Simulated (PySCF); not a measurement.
# GaCl (SMILES [Cl][Ga]) at CAM-B3LYP/cc-pVTZ

What is the energy change on altering one bond length of GaCl at CAM-B3LYP/cc-pVTZ? 

Program for the calculation: PySCF 2.14.0.

4 further runs of the same task are left out: 4 set aside as unsound or not needed.

## 1. The molecule

GaCl: 2 atoms, total charge 0, spin state singlet. As SMILES, `[Cl][Ga]`. The coordinates come from a PBE0-D4/def2-TZVP relaxation.

Bond lengths: Cl1–Ga2 2.216 Å.

## 2. A single-point energy at CAM-B3LYP/cc-pVTZ

Input file run.py:

```python
from pyscf import gto, dft

molecule = gto.M(
    atom=[
    ('Cl', (-0.000000, 0.000000, -0.023560)),
    ('Ga', (0.000000, -0.000000, 2.192160)),
],
    basis='cc-pvtz',
    spin=0,
    max_memory=1860,
    charge=0,
    verbose=3,
)

mf = dft.RKS(molecule, xc='cam-b3lyp')
mf.grids.level = 5
mf.conv_tol = 1e-10
mf.kernel()
if not mf.converged:
    mf = mf.newton().run(mf.mo_coeff, mf.mo_occ)

e_tot = mf.e_tot
print('E(%s) = %.9f' % ('CAM-B3LYP', e_tot))
```

Started as:

```sh
$ OMP_NUM_THREADS=1 python run.py
```

The program printed:

```text
converged SCF energy = -2385.30899842708
E(CAM-B3LYP) = -2385.308998427
```

Wall time 17 s (1 thread of Arm Neoverse V1, shared host); peak memory 0.36 GiB.

## 3. The distorted shape at the same level

Input file run.py:

```python
from pyscf import gto, dft

molecule = gto.M(
    atom=[
    ('Cl', (-0.000000, 0.000000, -1.796140)),
    ('Ga', (0.000000, -0.000000, 2.192160)),
],
    basis='cc-pvtz',
    spin=0,
    max_memory=1860,
    verbose=3,
)

mf = dft.RKS(molecule, xc='cam-b3lyp')
mf.grids.level = 5
mf.conv_tol = 1e-10
mf.kernel()
if not mf.converged:
    mf = mf.newton().run(mf.mo_coeff, mf.mo_occ)

e_final = mf.e_tot
print('E = %.10f Eh' % e_final)
```

Started as:

```sh
$ OMP_NUM_THREADS=1 python run.py
```

The program printed:

```text
converged SCF energy = -2385.19561719007
E = -2385.1956171901 Eh
```

It took 20 s on 1 thread of Arm Neoverse V1, shared host; peak memory 0.36 GiB.

## 4. Results

Level: CAM-B3LYP/cc-pVTZ.

| quantity | value |
| --- | --- |
| first shape: total energy | -2385.30900 Eh |
| first shape: dipole moment | 2.46 D |
| first shape: HOMO energy | -8.77 eV |
| first shape: LUMO energy | -0.79 eV |
| first shape: HOMO–LUMO gap | 7.98 eV |
| distorted shape: total energy | -2385.19562 Eh |
| distorted shape: dipole moment | 13.35 D |
| distorted shape: HOMO energy | -6.80 eV |
| distorted shape: LUMO energy | -3.00 eV |
| distorted shape: HOMO–LUMO gap | 3.79 eV |
| energy change with the Cl1–Ga2 bond stretched from 2.216 to 3.988 Å | 3.085 eV |

What this shows: With the Cl1–Ga2 bond stretched from 2.216 to 3.988 Å the energy rises by 3.09 eV (71 kcal/mol). The first shape isn't relaxed at this level, so the change isn't measured from a minimum.
